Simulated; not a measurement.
# Y6Be: one candidate of a structure search, part 4 of 4

The task: take a trial cell of Y6Be to zero force and stress.

DFT PBE, scalar-relativistic, plane waves, PAW.

### 5 Variant: dr2_threshold 1.0e-09

Input file input.yaml:

```yaml
crystal:
  lattice:
    - [8.4826731816, 0.0, 0.0]
    - [0.0, 8.4826731816, 0.0]
    - [0.0, 0.0, 8.4826731816]
  atoms:
    - { symbol: "Y", position: [0.2231589485, 0.5, 0.5] }
    - { symbol: "Y", position: [0.5, 0.2231589485, 0.5] }
    - { symbol: "Y", position: [0.7768410515, 0.5, 0.5] }
    - { symbol: "Y", position: [0.5, 0.7768410515, 0.5] }
    - { symbol: "Y", position: [0.5, 0.5, 0.2231589485] }
    - { symbol: "Y", position: [0.5, 0.5, 0.7768410515] }
    - { symbol: Be, position: [0.0, 0.0, 0.0] }
basis:
  ecutwfc: 420
kpoints:
  mp_grid: { grid: [6, 6, 6] }
hamiltonian:
  xc: pbe
scf:
  occupations: { method: gaussian, width: 0.1 }
  convergence: { dr2_threshold: 1.0e-09 }
output:
  forces: true
  eigenvalues: true
  stress: true
```

Launch:

```console
dft run input.yaml --threads 1 --pin off --max-ram 2048MiB --backend cpu --events-out ev --progress --plain --runs-dir out
```

Output, shortened:

```text
Warning: output.stress: scf.convergence.dr2_threshold = 1e-9 eV is looser than the 7e-10 eV advised for a printed stress (1e-10 eV for each atom of the cell: 7). What an SCF threshold leaves in a stress goes as its square root, and in the free energy as the threshold itself, and one [...]
Warning: RAYON_NUM_THREADS=1 ignored (pool sized by the plan → 1); use --threads N
[...]
Pseudopotentials: kind: paw
Pseudopotential: Y, paw, valence charge 11, recommended cutoff 420 eV (normal), Y.paw
Pseudopotential: Be, paw, valence charge 2, recommended cutoff 420 eV (normal), Be.paw
[...]
  atom   1  Y      0.00005624    -0.00000000    -0.00000000
  atom   2  Y      0.00000000     0.00005624     0.00000000
  atom   3  Y     -0.00005624     0.00000000    -0.00000000
  atom   4  Y     -0.00000000    -0.00005624    -0.00000000
  atom   5  Y      0.00000000     0.00000000     0.00005624
  atom   6  Y      0.00000000     0.00000000    -0.00005624
  atom   7  Be    -0.00000000     0.00000000     0.00000000
[...]
--- Stress (GPa, compression-positive) ---
       -0.000007      -0.000000       0.000000
        0.000000      -0.000007       0.000000
        0.000000       0.000000      -0.000007
  P = ⅓ Tr σ = -0.0000 GPa (-0.000 kbar)
--- Band table (eV; the first three rows and the last of 20) ---
[...]
```

It took 42 s on 1 thread of Intel Xeon Platinum 8259CL at 2.50GHz (Skylake/Cascade Lake), shared host; peak memory 0.87 GiB.

```
    run     ending  energy change  pressure (GPa)  gap (eV)  force (eV/Å)  cycles     time
 step 4  converged              0             0.0      0.00          0.00       -  4.7 min
variant  converged   0.0 meV/atom             0.0      0.00          0.00      12     42 s
```

The changed convergence setting doesn't alter the result here (within 0.5 meV/atom).

### 6 Results

What follows sums up all 4 parts. Changes of volume or cell count from the first structure of part 1.

| quantity | value |
| --- | --- |
| symmetry at the end (tolerance 0.05 Å) | space group Pm-3m (No. 221) |
| conventional cell | a = 8.483 Å, b = 8.483 Å, c = 8.483 Å, α = 90.00°, β = 90.00°, γ = 90.00° |
| volume | 87.20 Å³/atom |
| energy over the elements | +2.09 eV/atom |
| gap on the mesh | none (metal) |

In words: The space group Pm-3m (No. 221) is kept, and the volume per atom grows by 332.8 % from the first guess. The formation energy is positive, so the separate elements lie lower. No finished test with a distortion of lower symmetry is shown, so the end may be a saddle point. Where forces pass 15 eV/Å atoms stand far too close, the PAW spheres overlap strongly and those numbers are rough.
